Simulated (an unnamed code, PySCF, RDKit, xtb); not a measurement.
# GePSeF: from the formula to a structure

Task: start from the formula GePSeF, draw up candidate structures, narrow them down in stages, and characterise the one that lies lowest at 298.15 K.

The funnel: GFN2-xTB relaxations, single points with a density functional, relaxations at PBE0-D3(BJ)/def2-SVP, harmonic vibrations, and a last energy at a higher level. All values are calculated.

7 further runs of the same task are left out: 7 set aside as unsound or not needed.

### Step 1. Possible bonding patterns

All bonding patterns within simple valence rules are listed by program: one Lewis structure each, at most two rings and one unusual centre or charged pair. O–O, O–halogen and N–halogen bonds and N–N–N chains are not drawn. That gives 13 candidates.

```tsv
label	SMILES	spin
c071	F[Se][P+]#[Ge-]	singlet
c114	F[P@@](=[Ge])=[Se]	singlet
c124	F[P]=[Ge]=[Se]	singlet
c218	F[Se@@]1=[Ge]=[P]1	singlet
c398	F[P@](=[Ge])=[Se]	triplet
c509	F[P@@](=[Ge])=[Se]	triplet
c546	[F][Ge]#[Se]#P	singlet
c604	F[Se][Ge]#[P]	singlet
c657	FP=[Se]=[Ge]	triplet
c759	[F][Ge]1=[P][Se]1	singlet
c821	F[P@](=[Ge])=[Se]	singlet
c831	FP=[Se]=[Ge]	singlet
c875	[F][Ge]#[P]=[Se]	singlet
```

Candidates are built by distance geometry, with a force field where one applies, in up to four conformers (letters a to d). 16 starts with atoms placed at random are added, to find patterns that the rules miss.

### Step 2. Cheap relaxation of all starts

All 32 starts are relaxed the same way. One of them, c354 (atoms placed at random), in full:

start.xyz reads:

```xyz
4
c354
F      0.405110    -0.711000    -1.321950
Ge    -0.222490    -1.188850     0.374100
P     -0.646340     1.306660     1.064070
Se     1.141800     0.784910    -1.089010
```

Launch:

```bash
$ xtb start.xyz --gfn 2 --opt
```

The program printed, shortened:

```text
* xtb version 6.7.1
[...]
          :  # basis functions                  34          :
[...]
          :  # electrons                        22          :
[...]
          :  Hamiltonian                  GFN2-xTB          :
[...]
          :  net charge                          0          :
          :  unpaired electrons                  0          :
[...]
   *** convergence criteria satisfied after 21 iterations ***
[...]
   *** GEOMETRY OPTIMIZATION CONVERGED AFTER 27 ITERATIONS ***
[...]
   *** convergence criteria satisfied after 3 iterations ***
[...]
         ::                     SUMMARY                     ::
         :::::::::::::::::::::::::::::::::::::::::::::::::::::
         :: total energy             -12.458276535282 Eh    ::
         :: gradient norm              0.000619293074 Eh/a0 ::
         :: HOMO-LUMO gap              0.564415588742 eV    ::
         ::.................................................::
         :: SCC energy               -12.471392275456 Eh    ::
         :: -> isotropic ES            0.001544037358 Eh    ::
         :: -> anisotropic ES         -0.000155016538 Eh    ::
         :: -> anisotropic XC          0.002098398863 Eh    ::
         :: -> dispersion             -0.004022844318 Eh    ::
         :: repulsion energy           0.013115740174 Eh    ::
         :: add. restraining           0.000000000000 Eh    ::
         :: total charge               0.000000000000 e     ::
         :::::::::::::::::::::::::::::::::::::::::::::::::::::
[...]
        11        2.0000           -0.3704374             -10.0801 (HOMO)
        12        0.0000           -0.3496956              -9.5157 (LUMO)
[...]
     #   Z          covCN         q      C6AA      α(0)
     1   9          0.707    -0.332    12.700     4.208
     2  32          2.391     0.367   222.121    29.741
     3  15          1.836     0.062   176.435    25.092
     4  34          1.702    -0.097   238.749    26.928
[...]
     #   Z sym  total        # sym  WBO       # sym  WBO       # sym  WBO
 ---------------------------------------------------------------------------
     1   9      1.168 --     2      1.135
     2  32      2.671 --     1      1.135     3      0.910     4      0.626
     3  15      2.893 --     4      1.969     2      0.910
     4  34      2.615 --     3      1.969     2      0.626
 ---------------------------------------------------------------------------
[...]
molecular dipole:
                 x           y           z       tot (Debye)
 q only:       -1.086       0.401       0.167
   full:       -1.237       0.220      -0.031       3.193
molecular quadrupole (traceless):
[...]
          | TOTAL ENERGY              -12.458276535282 Eh   |
          | GRADIENT NORM               0.000619293074 Eh/α |
          | HOMO-LUMO GAP               0.564415588742 eV   |
           -------------------------------------------------
[...]
```

### Step 3. The minima found

32 of the 32 relaxations converged; 23 ended on a minimum already found. 9 distinct structures remain:

```tsv
label	start	SMILES after	spin	energy (kcal/mol)	note
c167	random and drawn	[F][P]1[Ge][Se]1 ‡	singlet	0.0	
c704	random and drawn	[F][Ge]1[P][Se]1 ‡	singlet	0.6	
c124a	drawn	F[P]=[Ge]=[Se]	singlet	26.4	
c367	random	[F]1[P][Se][Ge]1 ‡	singlet	29.0	
c604a	drawn	[F][Se]1[P][Ge]1 ‡	singlet	34.3	bonds changed
c759a	drawn	[F][Ge]1=[P][Se]1	singlet	39.9	
c398a	drawn	[F][P]1[Ge][Se]1 ‡	triplet	45.9	
c657b	drawn	[F][P][Se][Ge] ‡	triplet	51.7	
c071a	drawn	[F][Se][P][Ge] ‡	singlet	56.2
```

‡ marks the bonded skeleton alone, with all bonds drawn single: no Lewis structure was assigned that passes a check against the bond lengths.

GFN2-xTB has no spin polarisation, so it can't rank spin states and is rough for open shells.

### Step 4. Single points on the low minima

A choice of the minima (the low ones first, few conformers of a pattern, up to a cap) and the lowest that fell apart get a single point at r2SCAN-D4/def2-SVP on the tight-binding geometry, and one at HF/STO-3G for comparison. The lowest singlets are also tried as triplets at the same geometry (label ending in t). The first, c167:

input.yaml reads:

```yaml
crystal:
  periodic: [false, false, false]
  atoms:
    - symbol: F
      position_ang: [-0.278047, -1.064005, 1.785291]
    - symbol: Ge
      position_ang: [1.040096, 0.858700, -0.131662]
    - symbol: P
      position_ang: [-0.610784, -0.822725, 0.170826]
    - symbol: Se
      position_ang: [-1.190566, 1.384440, 0.217965]
basis:
  gaussian: {orbitals: def2-SVP}
hamiltonian: {xc: r2scan, dispersion: d4}
scf: {lower_state_search: "off"}
```

Launch:

```bash
$ dft run input.yaml --threads 2 --pin off --max-ram 4350MiB --events-out events.jsonl --progress --plain --runs-dir runs
```

The program printed, shortened:

```text
Warning: RAYON_NUM_THREADS=2 ignored (pool sized by the plan → 2); use --threads N
Functional definition: r2SCAN
  name "r2SCAN"
[...]
1052 factors; their error is unknown
[...]
mean field -133852.76130179 eV, -4918.9982491804 hartree, gradient 6.4e-6 eV, S^2 0.000000; 0 other end points of the search recorded, 0 dependent functions left out
reference -133852.76130913 eV, -4918.9982494503 hartree; 45, 45 occupied and 51, 51 virtual orbitals, 1052 factors
Total energy: -133852.79429600 eV, -4918.9994616953 hartree
Checks for a lower state left out: stability, starts, cluster_reference, orbital_swaps, neighbouring_geometries, increment
```

Wall time 1.7 s (2 threads of Arm Neoverse V1, shared host).

Relative energies in kcal/mol, each column from its lowest structure that stays in one piece:

```tsv
label	SMILES	spin	GFN2-xTB	HF/STO-3G	r2SCAN-D4/def2-SVP
c167	[F][P]1[Ge][Se]1 ‡	singlet	0.0	0.0	0.0
c704	[F][Ge]1[P][Se]1 ‡	singlet	0.6	27.7	10.2
c704t	[F][Ge]1[P][Se]1 ‡	triplet	–	–	22.1
c398a	[F][P]1[Ge][Se]1 ‡	triplet	45.9	40.1	33.0
c124a	F[P]=[Ge]=[Se]	singlet	26.4	50.6	34.0
c657b	[F][P][Se][Ge] ‡	triplet	51.7	20.7	36.2
c367	[F]1[P][Se][Ge]1 ‡	singlet	29.0	53.9	41.2
c124at	F[P]=[Ge]=[Se]	triplet	–	–	45.2
```

‡ marks the bonded skeleton alone, with all bonds drawn single: no Lewis structure was assigned that passes a check against the bond lengths.

### Step 5. Patterns that tight binding lost

Some ordinary bonding patterns rearranged or fell apart under GFN2-xTB. Their starts are relaxed at r2SCAN-D4/def2-SVP instead (label ending in r). The first, c604ar:

input.yaml reads:

```yaml
crystal:
  periodic: [false, false, false]
  atoms:
    - symbol: F
      position_ang: [0.021498, 1.096746, -2.021032]
    - symbol: Ge
      position_ang: [0.917796, -1.085493, -0.272114]
    - symbol: P
      position_ang: [1.374059, -2.047407, -0.514105]
    - symbol: Se
      position_ang: [0.098687, 0.940529, -0.149800]
basis:
  gaussian: {orbitals: def2-SVP}
hamiltonian: {xc: {name: r2SCAN}, dispersion: d4}
scf: {lower_state_search: "off"}
relax: {f_tol: 0.01}
```

Launch:

```bash
$ dft run input.yaml --threads 2 --pin off --max-ram 4350MiB --events-out events.jsonl --progress --plain --runs-dir runs
```

The program printed, shortened:

```text
Warning: RAYON_NUM_THREADS=2 ignored (pool sized by the plan → 2); use --threads N
[...]
Functional definition: r2SCAN
  name "r2SCAN"
[...]
1052 factors; their error is unknown
[...]
mean field -133792.02663740 eV, -4916.7662914317 hartree, gradient 3.7e-6 eV, S^2 0.000000; 0 other end points of the search recorded, 0 dependent functions left out
[...]
reference -133792.02664454 eV, -4916.7662916942 hartree; 45, 45 occupied and 51, 51 virtual orbitals, 1052 factors
relax step   1: F+E_penalty+E_count = -133792.06052024 eV  Δ(F+E_penalty+E_count) = +0.000e0 eV  max|allowed force component| = 2.102e2 eV/Å  Δτ_max = 0.0000 Å  (16 SCF iters, accepted)
[...]
relax step   3: F+E_penalty+E_count = -133846.43902540 eV  Δ(F+E_penalty+E_count) = -7.815e0 eV  max|allowed force component| = 2.013e1 eV/Å  Δτ_max = 0.1946 Å  (26 SCF iters, accepted)
[...]
relax step  10: F+E_penalty+E_count = -133849.79801846 eV  Δ(F+E_penalty+E_count) = -6.231e-4 eV  max|allowed force component| = 2.338e-2 eV/Å  Δτ_max = 0.0152 Å  (22 SCF iters, accepted)
[...]
relax step  11: F+E_penalty+E_count = -133849.79809905 eV  Δ(F+E_penalty+E_count) = -8.059e-5 eV  max|allowed force component| = 4.415e-3 eV/Å  Δτ_max = 0.0084 Å  (23 SCF iters, accepted)
Total energy: -133849.79810626 eV, -4918.8893537534 hartree
Atom 0 at    -0.153597     1.533023    -1.981484 Å, force     0.000101    -0.000189    -0.001256 eV/Å
Atom 1 at     0.891362    -0.957860    -0.420081 Å, force     0.000990    -0.002390    -0.001734 eV/Å
Atom 2 at     1.685454    -2.819847    -0.314573 Å, force    -0.001866     0.004415     0.000690 eV/Å
Atom 3 at    -0.011179     1.149059    -0.240913 Å, force     0.000776    -0.001835     0.002300 eV/Å
Dipole moment:    -0.101874     0.229842     0.296221 e Å
Checks for a lower state left out: stability, starts, cluster_reference, orbital_swaps, neighbouring_geometries, increment
```

Wall time 26 s (2 threads of Arm Neoverse V1, shared host).

Energies at r2SCAN-D4/def2-SVP after that relaxation, from the lowest structure of the screen (which was not relaxed at this level):

```tsv
label	SMILES	spin	energy (kcal/mol)
c604ar	F[Se][Ge]#[P]	singlet	69.1
c875ar	[F][Ge][P][Se] ‡	singlet	34.1
```

‡ marks the bonded skeleton alone, with all bonds drawn single: no Lewis structure was assigned that passes a check against the bond lengths.

### Step 6. Relaxing the best candidates

3 candidates are relaxed at PBE0-D3(BJ)/def2-SVP (chosen among the lowest in one piece, with other spins of them). The first, c167:

input.yaml reads:

```yaml
crystal:
  periodic: [false, false, false]
  atoms:
    - {symbol: F, position_ang: [-0.278047, -1.064005, 1.785291]}
    - {symbol: Ge, position_ang: [1.040096, 0.858700, -0.131662]}
    - {symbol: P, position_ang: [-0.610784, -0.822725, 0.170826]}
    - {symbol: Se, position_ang: [-1.190566, 1.384440, 0.217965]}
basis:
  gaussian: {orbitals: def2-SVP}
hamiltonian: {xc: pbe0, dispersion: d3bj}
scf: {lower_state_search: "off"}
relax: {f_tol: 0.003}
```

Launch:

```bash
$ dft run input.yaml --threads 2 --pin off --max-ram 4350MiB --events-out events.jsonl --progress --plain --runs-dir runs
```

The program printed, shortened:

```text
Warning: RAYON_NUM_THREADS=2 ignored (pool sized by the plan → 2); use --threads N
[...]
Functional definition: PBE0
  name "PBE0"
[...]
979 factors; integrals over basis functions are off by at most 2.9e-4 eV
[...]
mean field -133833.93280425 eV, -4918.3063146584 hartree, gradient 2.6e-6 eV, S^2 0.000000; 0 other end points of the search recorded, 0 dependent functions left out
[...]
reference -133833.93282299 eV, -4918.3063153471 hartree; 45, 45 occupied and 51, 51 virtual orbitals, 979 factors
relax step   1: F+E_penalty+E_count = -133834.07145942 eV  Δ(F+E_penalty+E_count) = +0.000e0 eV  max|allowed force component| = 5.979e-1 eV/Å  Δτ_max = 0.0000 Å  (15 SCF iters, accepted)
[...]
relax step   6: F+E_penalty+E_count = -133834.08650654 eV  Δ(F+E_penalty+E_count) = -5.363e-5 eV  max|allowed force component| = 2.724e-2 eV/Å  Δτ_max = 0.0033 Å  (16 SCF iters, accepted)
[...]
relax step   7: F+E_penalty+E_count = -133834.08653365 eV  Δ(F+E_penalty+E_count) = -2.711e-5 eV  max|allowed force component| = 2.549e-3 eV/Å  Δτ_max = 0.0012 Å  (14 SCF iters, accepted)
Total energy: -133834.08655237 eV, -4918.3119647975 hartree
Atom 0 at    -0.301200    -1.099171     1.790700 Å, force    -0.000250    -0.000337     0.002384 eV/Å
Atom 1 at     1.055018     0.885861    -0.159532 Å, force    -0.000540    -0.001074    -0.000373 eV/Å
Atom 2 at    -0.603965    -0.815255     0.201177 Å, force     0.001871    -0.000882    -0.002549 eV/Å
Atom 3 at    -1.189154     1.384975     0.210074 Å, force    -0.001081     0.002294     0.000537 eV/Å
Dipole moment:     0.238640     0.148771    -0.277669 e Å
Checks for a lower state left out: stability, starts, cluster_reference, orbital_swaps, neighbouring_geometries, increment
```

Wall time 14 s (2 threads of Arm Neoverse V1, shared host).

Energy change by step (eV): 0.0000, -0.0070, -0.0118, -0.0150, -0.0147, -0.0150, -0.0151.

After the run. Bond lengths: F1–P3 1.643 Å, Ge2–P3 2.403 Å, Ge2–Se4 2.329 Å, P3–Se4 2.277 Å. Angles: F1–P3–Ge2 98.1°, F1–P3–Se4 102.2°, Ge2–P3–Se4 59.6°, P3–Ge2–Se4 57.5°, Ge2–Se4–P3 62.9°.

### Step 7. Ranking at PBE0-D3(BJ)/def2-SVP

```tsv
label	spin	r2SCAN-D4/def2-SVP (kcal/mol)	PBE0-D3(BJ)/def2-SVP, relaxed (kcal/mol)	time
c167	singlet	0.0	0.0	14 s
c704	singlet	10.2	10.7	17 s
c704t	triplet	22.1	21.7	43 s
```

c167: Bond lengths: F1–P3 1.643 Å, Ge2–P3 2.403 Å, Ge2–Se4 2.329 Å, P3–Se4 2.277 Å. Angles: F1–P3–Ge2 98.1°, F1–P3–Se4 102.2°, Ge2–P3–Se4 59.6°, P3–Ge2–Se4 57.5°, Ge2–Se4–P3 62.9°.

c704: Bond lengths: F1–Ge2 1.775 Å, Ge2–Se4 2.600 Å, P3–Se4 2.112 Å. Angles: F1–Ge2–Se4 96.5°, Ge2–Se4–P3 62.3°. A long bond or contact: Ge2–P3 2.473 Å.

c704t: Bond lengths: F1–Ge2 1.755 Å, Ge2–Se4 2.617 Å, P3–Se4 2.159 Å. Angles: F1–Ge2–Se4 96.2°, Ge2–Se4–P3 63.7°. A long bond or contact: Ge2–P3 2.550 Å.

### Step 8. Harmonic analysis of the finalists

The lowest few in one piece go on as finalists. Harmonic vibrations at PBE0-D3(BJ)/def2-SVP test each finalist and give the zero-point energy and the thermal terms. The first, c167:

input.yaml reads:

```yaml
crystal:
  periodic: [false, false, false]
  atoms:
    - {symbol: F, position_ang: [-0.301200, -1.099171, 1.790700]}
    - {symbol: Ge, position_ang: [1.055018, 0.885861, -0.159532]}
    - {symbol: P, position_ang: [-0.603965, -0.815255, 0.201177]}
    - {symbol: Se, position_ang: [-1.189154, 1.384975, 0.210074]}
basis:
  gaussian: {orbitals: def2-SVP}
phonons: {}
scf: {lower_state_search: off}
hamiltonian: {xc: {name: PBE0}, dispersion: d3bj}
```

Launch:

```bash
$ dft run input.yaml --threads 2 --pin off --max-ram 4350MiB --events-out events.jsonl --progress --plain --runs-dir runs
```

The program printed, shortened:

```text
Warning: RAYON_NUM_THREADS=2 ignored (pool sized by the plan → 2); use --threads N
Functional definition: PBE0
  name "PBE0"
[...]
980 factors; integrals over basis functions are off by at most 2.9e-4 eV
[...]
mean field -133833.94820552 eV, -4918.3068806444 hartree, gradient 3.7e-6 eV, S^2 0.000000; 0 other end points of the search recorded, 0 dependent functions left out
[...]
reference -133833.94822424 eV, -4918.3068813325 hartree; 45, 45 occupied and 51, 51 virtual orbitals, 980 factors
[...]
980 factors; integrals over basis functions are off by at most 2.9e-4 eV
mean field -133833.94819839 eV, -4918.3068803826 hartree, gradient 2.7e-6 eV, S^2 0.000000; 0 other end points of the search recorded, 0 dependent functions left out
[...]
reference -133833.94821711 eV, -4918.3068810707 hartree; 45, 45 occupied and 51, 51 virtual orbitals, 980 factors
[...]
980 factors; integrals over basis functions are off by at most 2.9e-4 eV
[...]
mean field -133833.94820337 eV, -4918.3068805657 hartree, gradient 3.0e-6 eV, S^2 0.000000; 0 other end points of the search recorded, 0 dependent functions left out
[...]
reference -133833.94822210 eV, -4918.3068812538 hartree; 45, 45 occupied and 51, 51 virtual orbitals, 980 factors
Total energy: -133834.08655128 eV, -4918.3119647577 hartree
Atom 0 at    -0.301200    -1.099171     1.790700 Å, force    -0.000246    -0.000339     0.002376 eV/Å
Atom 1 at     1.055018     0.885861    -0.159532 Å, force    -0.000533    -0.001094    -0.000371 eV/Å
Atom 2 at    -0.603965    -0.815255     0.201177 Å, force     0.001883    -0.000869    -0.002542 eV/Å
Atom 3 at    -1.189154     1.384975     0.210074 Å, force    -0.001104     0.002302     0.000537 eV/Å
Dipole moment:     0.238640     0.148770    -0.277669 e Å
Vibrations: 145.15 202.14 294.52 321.72 434.48 792.33 cm⁻¹, zero-point energy 0.135784 eV
Checks for a lower state left out: stability, starts, cluster_reference, orbital_swaps, neighbouring_geometries, increment
```

It took 42 s on 2 threads of Arm Neoverse V1, shared host.

### Step 9. Zero-point energy and free-energy terms

At 298.15 K and 1 atm, ideal gas, rigid rotor and harmonic oscillator:

```tsv
label	SMILES	spin	point group	lowest mode (cm⁻¹)	zero-point (kcal/mol)	G − E (kcal/mol)
c167	[F][P]1[Ge][Se]1 ‡	singlet	C1	145	3.1	-16.9
c704	[F][Ge]1[P][Se]1 ‡	singlet	C1	122	2.8	-17.6
c704t	[F][Ge]1[P][Se]1 ‡	triplet	C1	79	2.4	-19.1
```

Chiral structures get −RT ln 2 for their mirror image.

‡ marks the bonded skeleton alone, with all bonds drawn single: no Lewis structure was assigned that passes a check against the bond lengths.

### Step 10. Energies at the top level

Single points at CCSD(T)/def2-TZVP on the refined geometries decide the order.

c167, CCSD(T)/def2-TZVP:

input.yaml: that of step 8 with these lines changed.

```diff
@@ -8,5 +8,6 @@
 basis:
-  gaussian: {orbitals: def2-SVP}
-phonons: {}
-scf: {lower_state_search: off}
-hamiltonian: {xc: {name: PBE0}, dispersion: d3bj}
+  gaussian:
+    orbitals: def2-TZVP
+correlation:
+  method: ccsd_t
+  frozen_orbitals: {F: 1, Ge: 9, P: 5, Se: 9}
```

Launch:

```bash
$ dft run input.yaml --threads 2 --pin off --max-ram 4350MiB --events-out events.jsonl --progress --plain --runs-dir runs
```

The program printed, shortened:

```text
Warning: RAYON_NUM_THREADS=2 ignored (pool sized by the plan → 2); use --threads N
Functional definition: HF
  name "HF"
[...]
1080 factors; integrals over basis functions are off by at most 1.1e-3 eV
[...]
mean field -133757.60757030 eV, -4915.5014140456 hartree, gradient 5.2e-6 eV, S^2 0.000000; 0 other end points of the search recorded, 0 dependent functions left out
24 core orbitals not correlated: weight in the atoms' cores, before any rotation towards them, 1.000 or more for the frozen orbitals, at most 0.000 for the correlated occupied ones
reference -133757.60757030 eV, -4915.5014140456 hartree; 21, 21 occupied and 119, 119 virtual orbitals, 1080 factors
second order -24.05477931 eV of doubles, -0.00000000 eV of singles
cycle   1  -23.35914533 eV  change    7.0e-1 eV  update   1.4e-1
[...]
cycle  13  -24.20692300 eV  change    5.0e-6 eV  update   1.7e-5
perturbative correction -1.13295298 eV, -0.0416352541 hartree
Total energy: -133782.94744627 eV, -4916.4326373117 hartree
```

Wall time 82 s (2 threads of Arm Neoverse V1, shared host); peak memory 1.3 GiB.

### Step 11. c704 at CCSD(T)/def2-TZVP

input.yaml reads:

```yaml
crystal:
  periodic: [false, false, false]
  atoms:
    - {symbol: F, position_ang: [1.122842, 0.595267, -1.036421]}
    - {symbol: Ge, position_ang: [-0.476623, -0.166691, -1.144021]}
    - {symbol: P, position_ang: [-0.271293, -1.310033, 1.039647]}
    - {symbol: Se, position_ang: [-1.292376, 0.529456, 1.224406]}
basis:
  gaussian: {orbitals: def2-TZVP}
correlation: {method: ccsd_t, frozen_orbitals: {F: 1, Ge: 9, P: 5, Se: 9}}
```

Launch:

```bash
$ dft run input.yaml --threads 2 --pin off --max-ram 4350MiB --events-out events.jsonl --progress --plain --runs-dir runs
```

The program printed, shortened:

```text
Warning: RAYON_NUM_THREADS=2 ignored (pool sized by the plan → 2); use --threads N
Functional definition: HF
  name "HF"
[...]
1080 factors; integrals over basis functions are off by at most 8.3e-4 eV
[...]
mean field -133757.04918637 eV, -4915.4808938148 hartree, gradient 4.3e-6 eV, S^2 0.000000; 2 other end points of the search recorded, 0 dependent functions left out; unrestricted orbitals would lower it
determinant -133757.04918637 eV, -4915.4808938148 hartree, with singles and doubles -133781.36278598 eV, -4916.3744021202 hartree
determinant -133754.03689399 eV, -4915.3701941117 hartree, with singles and doubles -133778.32722926 eV, -4916.2628474682 hartree
24 core orbitals not correlated: weight in the atoms' cores, before any rotation towards them, 1.000 or more for the frozen orbitals, at most 0.000 for the correlated occupied ones
reference -133757.04918637 eV, -4915.4808938148 hartree; 21, 21 occupied and 119, 119 virtual orbitals, 1080 factors
second order -24.15744936 eV of doubles, -0.00000000 eV of singles
cycle   1  -24.25792186 eV  change    -1.4e0 eV  update   2.4e-2
[...]
cycle  11  -24.29439251 eV  change    1.0e-5 eV  update   4.7e-5
perturbative correction -1.17153424 eV, -0.0430530891 hartree
Total energy: -133782.51511311 eV, -4916.4167493612 hartree
```

Run time: 93 s. Hardware: 2 threads of Arm Neoverse V1, shared host; peak memory 1.3 GiB.

For c704 the log finds that unrestricted Hartree-Fock orbitals lie lower, a sign to watch the closed-shell reference there.

(Continued in part 2 of 2.)
